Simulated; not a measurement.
# 216-atom supercell of rocksalt CaS

What do PBEsol, HSE06 and r²SCAN give for the perfect crystal in this cell, and at what cost?

Method: density functional theory, PAW datasets, plane waves.

## Step 1: The system as built

216 atoms (108 S, 108 Ca); a = 16.900 Å, b = 16.900 Å, c = 16.900 Å, α = 90.00°, β = 90.00°, γ = 90.00°.

Plan of the steps: (2) PBEsol cell relaxation at the single k point (½, ½, ½), on 1 × NVIDIA GB300 with 8 threads of Arm Neoverse-V2; (3) HSE06 single point at the Γ point alone, on 1 × NVIDIA GB300 with 8 threads of Arm Neoverse-V2; (4) r²SCAN single point at the Γ point alone, on 1 × NVIDIA GB300 with 8 threads of Arm Neoverse-V2.

## Step 2: PBEsol relaxation of the cell and the positions

Input file in.yaml:

```yaml
crystal:
  lattice:
    - [16.899656, 0.000000, 0.000000]
    - [0.000000, 16.899656, 0.000000]
    - [0.000000, 0.000000, 16.899656]
  atoms:
    - { symbol: S, position: [0.166667, 0.000000, 0.000000] }
    - { symbol: S, position: [0.166667, 0.000000, 0.333333] }
    - { symbol: S, position: [0.166667, 0.000000, 0.666667] }
    - { symbol: S, position: [0.166667, 0.333333, 0.000000] }
    - { symbol: S, position: [0.166667, 0.333333, 0.333333] }
    - { symbol: S, position: [0.166667, 0.333333, 0.666667] }
    - { symbol: S, position: [0.166667, 0.666667, 0.000000] }
    - { symbol: S, position: [0.166667, 0.666667, 0.333333] }
    - { symbol: S, position: [0.166667, 0.666667, 0.666667] }
    - { symbol: S, position: [0.500000, 0.000000, 0.000000] }
    - { symbol: S, position: [0.500000, 0.000000, 0.333333] }
    - { symbol: S, position: [0.500000, 0.000000, 0.666667] }
    - { symbol: S, position: [0.500000, 0.333333, 0.000000] }
    - { symbol: S, position: [0.500000, 0.333333, 0.333333] }
    - { symbol: S, position: [0.500000, 0.333333, 0.666667] }
    - { symbol: S, position: [0.500000, 0.666667, 0.000000] }
    - { symbol: S, position: [0.500000, 0.666667, 0.333333] }
    - { symbol: S, position: [0.500000, 0.666667, 0.666667] }
    - { symbol: S, position: [0.833333, 0.000000, 0.000000] }
    - { symbol: S, position: [0.833333, 0.000000, 0.333333] }
    - { symbol: S, position: [0.833333, 0.000000, 0.666667] }
    - { symbol: S, position: [0.833333, 0.333333, 0.000000] }
    - { symbol: S, position: [0.833333, 0.333333, 0.333333] }
    - { symbol: S, position: [0.833333, 0.333333, 0.666667] }
    - { symbol: S, position: [0.833333, 0.666667, 0.000000] }
    - { symbol: S, position: [0.833333, 0.666667, 0.333333] }
    - { symbol: S, position: [0.833333, 0.666667, 0.666667] }
    - { symbol: S, position: [0.000000, 0.166667, 0.000000] }
    - { symbol: S, position: [0.000000, 0.166667, 0.333333] }
    - { symbol: S, position: [0.000000, 0.166667, 0.666667] }
    - { symbol: S, position: [0.000000, 0.500000, 0.000000] }
    - { symbol: S, position: [0.000000, 0.500000, 0.333333] }
    - { symbol: S, position: [0.000000, 0.500000, 0.666667] }
    - { symbol: S, position: [0.000000, 0.833333, 0.000000] }
    - { symbol: S, position: [0.000000, 0.833333, 0.333333] }
    - { symbol: S, position: [0.000000, 0.833333, 0.666667] }
    - { symbol: S, position: [0.333333, 0.166667, 0.000000] }
    - { symbol: S, position: [0.333333, 0.166667, 0.333333] }
    - { symbol: S, position: [0.333333, 0.166667, 0.666667] }
    - { symbol: S, position: [0.333333, 0.500000, 0.000000] }
    - { symbol: S, position: [0.333333, 0.500000, 0.333333] }
    - { symbol: S, position: [0.333333, 0.500000, 0.666667] }
    - { symbol: S, position: [0.333333, 0.833333, 0.000000] }
    - { symbol: S, position: [0.333333, 0.833333, 0.333333] }
    - { symbol: S, position: [0.333333, 0.833333, 0.666667] }
    - { symbol: S, position: [0.666667, 0.166667, 0.000000] }
    - { symbol: S, position: [0.666667, 0.166667, 0.333333] }
    - { symbol: S, position: [0.666667, 0.166667, 0.666667] }
    - { symbol: S, position: [0.666667, 0.500000, 0.000000] }
    - { symbol: S, position: [0.666667, 0.500000, 0.333333] }
    - { symbol: S, position: [0.666667, 0.500000, 0.666667] }
    - { symbol: S, position: [0.666667, 0.833333, 0.000000] }
    - { symbol: S, position: [0.666667, 0.833333, 0.333333] }
    - { symbol: S, position: [0.666667, 0.833333, 0.666667] }
    - { symbol: S, position: [0.000000, 0.000000, 0.166667] }
    - { symbol: S, position: [0.000000, 0.000000, 0.500000] }
    - { symbol: S, position: [0.000000, 0.000000, 0.833333] }
    - { symbol: S, position: [0.000000, 0.333333, 0.166667] }
    - { symbol: S, position: [0.000000, 0.333333, 0.500000] }
    - { symbol: S, position: [0.000000, 0.333333, 0.833333] }
    - { symbol: S, position: [0.000000, 0.666667, 0.166667] }
    - { symbol: S, position: [0.000000, 0.666667, 0.500000] }
    - { symbol: S, position: [0.000000, 0.666667, 0.833333] }
    - { symbol: S, position: [0.333333, 0.000000, 0.166667] }
    - { symbol: S, position: [0.333333, 0.000000, 0.500000] }
    - { symbol: S, position: [0.333333, 0.000000, 0.833333] }
    - { symbol: S, position: [0.333333, 0.333333, 0.166667] }
    - { symbol: S, position: [0.333333, 0.333333, 0.500000] }
    - { symbol: S, position: [0.333333, 0.333333, 0.833333] }
    - { symbol: S, position: [0.333333, 0.666667, 0.166667] }
    - { symbol: S, position: [0.333333, 0.666667, 0.500000] }
    - { symbol: S, position: [0.333333, 0.666667, 0.833333] }
    - { symbol: S, position: [0.666667, 0.000000, 0.166667] }
    - { symbol: S, position: [0.666667, 0.000000, 0.500000] }
    - { symbol: S, position: [0.666667, 0.000000, 0.833333] }
    - { symbol: S, position: [0.666667, 0.333333, 0.166667] }
    - { symbol: S, position: [0.666667, 0.333333, 0.500000] }
    - { symbol: S, position: [0.666667, 0.333333, 0.833333] }
    - { symbol: S, position: [0.666667, 0.666667, 0.166667] }
    - { symbol: S, position: [0.666667, 0.666667, 0.500000] }
    - { symbol: S, position: [0.666667, 0.666667, 0.833333] }
    - { symbol: S, position: [0.166667, 0.166667, 0.166667] }
    - { symbol: S, position: [0.166667, 0.166667, 0.500000] }
    - { symbol: S, position: [0.166667, 0.166667, 0.833333] }
    - { symbol: S, position: [0.166667, 0.500000, 0.166667] }
    - { symbol: S, position: [0.166667, 0.500000, 0.500000] }
    - { symbol: S, position: [0.166667, 0.500000, 0.833333] }
    - { symbol: S, position: [0.166667, 0.833333, 0.166667] }
    - { symbol: S, position: [0.166667, 0.833333, 0.500000] }
    - { symbol: S, position: [0.166667, 0.833333, 0.833333] }
    - { symbol: S, position: [0.500000, 0.166667, 0.166667] }
    - { symbol: S, position: [0.500000, 0.166667, 0.500000] }
    - { symbol: S, position: [0.500000, 0.166667, 0.833333] }
    - { symbol: S, position: [0.500000, 0.500000, 0.166667] }
    - { symbol: S, position: [0.500000, 0.500000, 0.500000] }
    - { symbol: S, position: [0.500000, 0.500000, 0.833333] }
    - { symbol: S, position: [0.500000, 0.833333, 0.166667] }
    - { symbol: S, position: [0.500000, 0.833333, 0.500000] }
    - { symbol: S, position: [0.500000, 0.833333, 0.833333] }
    - { symbol: S, position: [0.833333, 0.166667, 0.166667] }
    - { symbol: S, position: [0.833333, 0.166667, 0.500000] }
    - { symbol: S, position: [0.833333, 0.166667, 0.833333] }
    - { symbol: S, position: [0.833333, 0.500000, 0.166667] }
    - { symbol: S, position: [0.833333, 0.500000, 0.500000] }
    - { symbol: S, position: [0.833333, 0.500000, 0.833333] }
    - { symbol: S, position: [0.833333, 0.833333, 0.166667] }
    - { symbol: S, position: [0.833333, 0.833333, 0.500000] }
    - { symbol: S, position: [0.833333, 0.833333, 0.833333] }
    - { symbol: Ca, position: [0.000000, 0.000000, 0.000000] }
    - { symbol: Ca, position: [0.000000, 0.000000, 0.333333] }
    - { symbol: Ca, position: [0.000000, 0.000000, 0.666667] }
    - { symbol: Ca, position: [0.000000, 0.333333, 0.000000] }
    - { symbol: Ca, position: [0.000000, 0.333333, 0.333333] }
    - { symbol: Ca, position: [0.000000, 0.333333, 0.666667] }
    - { symbol: Ca, position: [0.000000, 0.666667, 0.000000] }
    - { symbol: Ca, position: [0.000000, 0.666667, 0.333333] }
    - { symbol: Ca, position: [0.000000, 0.666667, 0.666667] }
    - { symbol: Ca, position: [0.333333, 0.000000, 0.000000] }
    - { symbol: Ca, position: [0.333333, 0.000000, 0.333333] }
    - { symbol: Ca, position: [0.333333, 0.000000, 0.666667] }
    - { symbol: Ca, position: [0.333333, 0.333333, 0.000000] }
    - { symbol: Ca, position: [0.333333, 0.333333, 0.333333] }
    - { symbol: Ca, position: [0.333333, 0.333333, 0.666667] }
    - { symbol: Ca, position: [0.333333, 0.666667, 0.000000] }
    - { symbol: Ca, position: [0.333333, 0.666667, 0.333333] }
    - { symbol: Ca, position: [0.333333, 0.666667, 0.666667] }
    - { symbol: Ca, position: [0.666667, 0.000000, 0.000000] }
    - { symbol: Ca, position: [0.666667, 0.000000, 0.333333] }
    - { symbol: Ca, position: [0.666667, 0.000000, 0.666667] }
    - { symbol: Ca, position: [0.666667, 0.333333, 0.000000] }
    - { symbol: Ca, position: [0.666667, 0.333333, 0.333333] }
    - { symbol: Ca, position: [0.666667, 0.333333, 0.666667] }
    - { symbol: Ca, position: [0.666667, 0.666667, 0.000000] }
    - { symbol: Ca, position: [0.666667, 0.666667, 0.333333] }
    - { symbol: Ca, position: [0.666667, 0.666667, 0.666667] }
    - { symbol: Ca, position: [0.166667, 0.166667, 0.000000] }
    - { symbol: Ca, position: [0.166667, 0.166667, 0.333333] }
    - { symbol: Ca, position: [0.166667, 0.166667, 0.666667] }
    - { symbol: Ca, position: [0.166667, 0.500000, 0.000000] }
    - { symbol: Ca, position: [0.166667, 0.500000, 0.333333] }
    - { symbol: Ca, position: [0.166667, 0.500000, 0.666667] }
    - { symbol: Ca, position: [0.166667, 0.833333, 0.000000] }
    - { symbol: Ca, position: [0.166667, 0.833333, 0.333333] }
    - { symbol: Ca, position: [0.166667, 0.833333, 0.666667] }
    - { symbol: Ca, position: [0.500000, 0.166667, 0.000000] }
    - { symbol: Ca, position: [0.500000, 0.166667, 0.333333] }
    - { symbol: Ca, position: [0.500000, 0.166667, 0.666667] }
    - { symbol: Ca, position: [0.500000, 0.500000, 0.000000] }
    - { symbol: Ca, position: [0.500000, 0.500000, 0.333333] }
    - { symbol: Ca, position: [0.500000, 0.500000, 0.666667] }
    - { symbol: Ca, position: [0.500000, 0.833333, 0.000000] }
    - { symbol: Ca, position: [0.500000, 0.833333, 0.333333] }
    - { symbol: Ca, position: [0.500000, 0.833333, 0.666667] }
    - { symbol: Ca, position: [0.833333, 0.166667, 0.000000] }
    - { symbol: Ca, position: [0.833333, 0.166667, 0.333333] }
    - { symbol: Ca, position: [0.833333, 0.166667, 0.666667] }
    - { symbol: Ca, position: [0.833333, 0.500000, 0.000000] }
    - { symbol: Ca, position: [0.833333, 0.500000, 0.333333] }
    - { symbol: Ca, position: [0.833333, 0.500000, 0.666667] }
    - { symbol: Ca, position: [0.833333, 0.833333, 0.000000] }
    - { symbol: Ca, position: [0.833333, 0.833333, 0.333333] }
    - { symbol: Ca, position: [0.833333, 0.833333, 0.666667] }
    - { symbol: Ca, position: [0.166667, 0.000000, 0.166667] }
    - { symbol: Ca, position: [0.166667, 0.000000, 0.500000] }
    - { symbol: Ca, position: [0.166667, 0.000000, 0.833333] }
    - { symbol: Ca, position: [0.166667, 0.333333, 0.166667] }
    - { symbol: Ca, position: [0.166667, 0.333333, 0.500000] }
    - { symbol: Ca, position: [0.166667, 0.333333, 0.833333] }
    - { symbol: Ca, position: [0.166667, 0.666667, 0.166667] }
    - { symbol: Ca, position: [0.166667, 0.666667, 0.500000] }
    - { symbol: Ca, position: [0.166667, 0.666667, 0.833333] }
    - { symbol: Ca, position: [0.500000, 0.000000, 0.166667] }
    - { symbol: Ca, position: [0.500000, 0.000000, 0.500000] }
    - { symbol: Ca, position: [0.500000, 0.000000, 0.833333] }
    - { symbol: Ca, position: [0.500000, 0.333333, 0.166667] }
    - { symbol: Ca, position: [0.500000, 0.333333, 0.500000] }
    - { symbol: Ca, position: [0.500000, 0.333333, 0.833333] }
    - { symbol: Ca, position: [0.500000, 0.666667, 0.166667] }
    - { symbol: Ca, position: [0.500000, 0.666667, 0.500000] }
    - { symbol: Ca, position: [0.500000, 0.666667, 0.833333] }
    - { symbol: Ca, position: [0.833333, 0.000000, 0.166667] }
    - { symbol: Ca, position: [0.833333, 0.000000, 0.500000] }
    - { symbol: Ca, position: [0.833333, 0.000000, 0.833333] }
    - { symbol: Ca, position: [0.833333, 0.333333, 0.166667] }
    - { symbol: Ca, position: [0.833333, 0.333333, 0.500000] }
    - { symbol: Ca, position: [0.833333, 0.333333, 0.833333] }
    - { symbol: Ca, position: [0.833333, 0.666667, 0.166667] }
    - { symbol: Ca, position: [0.833333, 0.666667, 0.500000] }
    - { symbol: Ca, position: [0.833333, 0.666667, 0.833333] }
    - { symbol: Ca, position: [0.000000, 0.166667, 0.166667] }
    - { symbol: Ca, position: [0.000000, 0.166667, 0.500000] }
    - { symbol: Ca, position: [0.000000, 0.166667, 0.833333] }
    - { symbol: Ca, position: [0.000000, 0.500000, 0.166667] }
    - { symbol: Ca, position: [0.000000, 0.500000, 0.500000] }
    - { symbol: Ca, position: [0.000000, 0.500000, 0.833333] }
    - { symbol: Ca, position: [0.000000, 0.833333, 0.166667] }
    - { symbol: Ca, position: [0.000000, 0.833333, 0.500000] }
    - { symbol: Ca, position: [0.000000, 0.833333, 0.833333] }
    - { symbol: Ca, position: [0.333333, 0.166667, 0.166667] }
    - { symbol: Ca, position: [0.333333, 0.166667, 0.500000] }
    - { symbol: Ca, position: [0.333333, 0.166667, 0.833333] }
    - { symbol: Ca, position: [0.333333, 0.500000, 0.166667] }
    - { symbol: Ca, position: [0.333333, 0.500000, 0.500000] }
    - { symbol: Ca, position: [0.333333, 0.500000, 0.833333] }
    - { symbol: Ca, position: [0.333333, 0.833333, 0.166667] }
    - { symbol: Ca, position: [0.333333, 0.833333, 0.500000] }
    - { symbol: Ca, position: [0.333333, 0.833333, 0.833333] }
    - { symbol: Ca, position: [0.666667, 0.166667, 0.166667] }
    - { symbol: Ca, position: [0.666667, 0.166667, 0.500000] }
    - { symbol: Ca, position: [0.666667, 0.166667, 0.833333] }
    - { symbol: Ca, position: [0.666667, 0.500000, 0.166667] }
    - { symbol: Ca, position: [0.666667, 0.500000, 0.500000] }
    - { symbol: Ca, position: [0.666667, 0.500000, 0.833333] }
    - { symbol: Ca, position: [0.666667, 0.833333, 0.166667] }
    - { symbol: Ca, position: [0.666667, 0.833333, 0.500000] }
    - { symbol: Ca, position: [0.666667, 0.833333, 0.833333] }
kpoints:
  mp_grid: { grid: [1, 1, 1], shift: [0.5, 0.5, 0.5] }
hamiltonian:
  xc: pbesol
scf:
  occupations: { method: fermi_dirac, width: 0.01 }
relax:
  f_tol: 0.03
  max_steps: 80
  escape_saddle: false
  adjacent_minimum: "off"
  cell: { fix: [shape] }
output:
  forces: true
  eigenvalues: true
  populations: true
```

The log of this run was not kept. Its report gave:

```tsv
item	value
plane waves	94341
k points	1
bands	1080
electrons	1728
SCF iterations of the last step	5
free energy (eV)	-289770.1646
E at zero smearing (eV)	-289770.1646
Fermi energy (eV)	7.511
largest force (eV/Å)	0.000 on atom 1
pressure (GPa)	-0.04
```

Wall time 15 s (1 × NVIDIA GB300 with 8 threads of Arm Neoverse-V2, shared host); peak host memory 3.6 GiB.

Step by step (solves on a freshly chosen basis count as rows, and their energies jump a little):

```tsv
accepted step	energy change (eV)	largest force component (eV/Å)	SCF cycles	pressure (GPa)
1	0.000	0.000	8	-0.04
2	0.000	0.000	5	-0.04
```

|  | before | after | change |
| --- | --- | --- | --- |
| a (Å) | 16.900 | 16.900 | +0.00 % |
| b (Å) | 16.900 | 16.900 | +0.00 % |
| c (Å) | 16.900 | 16.900 | +0.00 % |
| volume (Å³/atom) | 22.345 | 22.345 | +0.00 % |

Bonds in the relaxed cell, counted within a distance cut:

```tsv
pair	count	mean (Å)	spread (Å)	least	most
Ca–S	648	2.817	0.000	2.817	2.817
```

Spacing of the frontier levels at the single k point (½, ½, ½): 3.36 eV (5.831 to 9.195 eV).

## Step 3: Single point with HSE06

in.yaml: that of step 2 with these lines changed.

```diff
@@ -223,13 +223,7 @@
 kpoints:
-  mp_grid: { grid: [1, 1, 1], shift: [0.5, 0.5, 0.5] }
+  mp_grid: { grid: [1, 1, 1] }
 hamiltonian:
-  xc: pbesol
+  xc: hse06
 scf:
   occupations: { method: fermi_dirac, width: 0.01 }
-relax:
-  f_tol: 0.03
-  max_steps: 80
-  escape_saddle: false
-  adjacent_minimum: "off"
-  cell: { fix: [shape] }
 output:
@@ -238 +232,2 @@
   populations: true
+  eigenstates: { kpoints: [[0, 0, 0]], e_range: [-6.0, 6.0], localisation: true }
```

The log of this run was not kept. Its report gave:

```tsv
item	value
plane waves	94341
k points	1
bands	1080
electrons	1728
SCF iterations	14
outer exchange loops	2
free energy (eV)	-294277.2380
E at zero smearing (eV)	-294277.2380
Fermi energy (eV)	7.348
largest force (eV/Å)	0.000 on atom 1
```

It took 13 min on 1 × NVIDIA GB300 with 8 threads of Arm Neoverse-V2, shared host; peak host memory 24 GiB.

At the Γ point alone the filled levels end at 5.685 eV and the empty ones begin at 9.010 eV, a spacing of 3.33 eV.

Frontier states and how far they spread:

```tsv
level (eV)	spin	filling	atoms sharing it	main element	its share	largest atom
-0.35	both	2.00	104.8	S	0.89	–
-0.35	both	2.00	106.0	S	0.89	–
0.00	both	2.00	125.6	S	0.92	–
0.00	both	2.00	125.6	S	0.92	–
0.00	both	2.00	125.6	S	0.92	–
3.33	both	0.00	204.1	Ca	0.62	–
3.33	both	0.00	204.1	Ca	0.62	–
3.33	both	0.00	204.1	Ca	0.62	–
```

The forces are under 0.005 eV/Å at this level too; no stress was asked, so this says nothing of the cell.

## Step 4: r²SCAN single point

in.yaml: that of step 3 with these lines changed.

```diff
@@ -225,3 +225,3 @@
 hamiltonian:
-  xc: hse06
+  xc: r2scan
 scf:
```

The log of this run was not kept. Its report gave:

```tsv
item	value
plane waves	122465
k points	1
bands	1080
electrons	1728
SCF iterations	7
free energy (eV)	-295098.9840
E at zero smearing (eV)	-295098.9840
Fermi energy (eV)	7.435
largest force (eV/Å)	0.000 on atom 1
```

Wall time 29 s (1 × NVIDIA GB300 with 8 threads of Arm Neoverse-V2, shared host); peak host memory 10 GiB.

Spacing of the frontier levels at the Γ point alone: 2.72 eV (6.075 to 8.794 eV).

The states next to the gap (eigenstates.tsv), from the top filled level:

```tsv
level (eV)	spin	filling	atoms sharing it	main element	its share	largest atom
-0.33	both	2.00	90.7	S	0.89	–
-0.33	both	2.00	99.9	S	0.89	–
0.00	both	2.00	125.3	S	0.93	–
0.00	both	2.00	125.3	S	0.93	–
0.00	both	2.00	125.3	S	0.93	–
2.72	both	0.00	201.2	Ca	0.64	–
2.72	both	0.00	201.2	Ca	0.64	–
2.72	both	0.00	201.2	Ca	0.64	–
```

The forces are under 0.005 eV/Å at this level too; no stress was asked, so this says nothing of the cell.

## Step 5: Results

```
             level          time   k points  top filled to lowest empty (eV)  energy (eV/atom)  pressure (GPa)
PBEsol, relaxation    15 s (GPU)  (½, ½, ½)                             3.36        -1341.5285           -0.04
             HSE06  13 min (GPU)          Γ                             3.33        -1362.3946               -
            r²SCAN    29 s (GPU)          Γ                             2.72        -1366.1990               -
```

| quantity | value |
| --- | --- |
| relaxation | 2 recorded steps, 0.00 eV gained |
| largest shift | 0.00 Å |
| relaxed cell | a = 16.900 Å, b = 16.900 Å, c = 16.900 Å, α = 90.00°, β = 90.00°, γ = 90.00° |

**What this shows.** The atoms kept their fractional positions, and energy and volume hardly changed. At the same k points, r²SCAN gives a spacing 0.61 eV smaller than the 3.33 eV of HSE06. Rows on different k points differ by sampling as well as by level. The price of HSE06 is about 27 times the time of r²SCAN here. With one k point the spacing samples only the states that fold onto it, so it can exceed the gap over the zone.
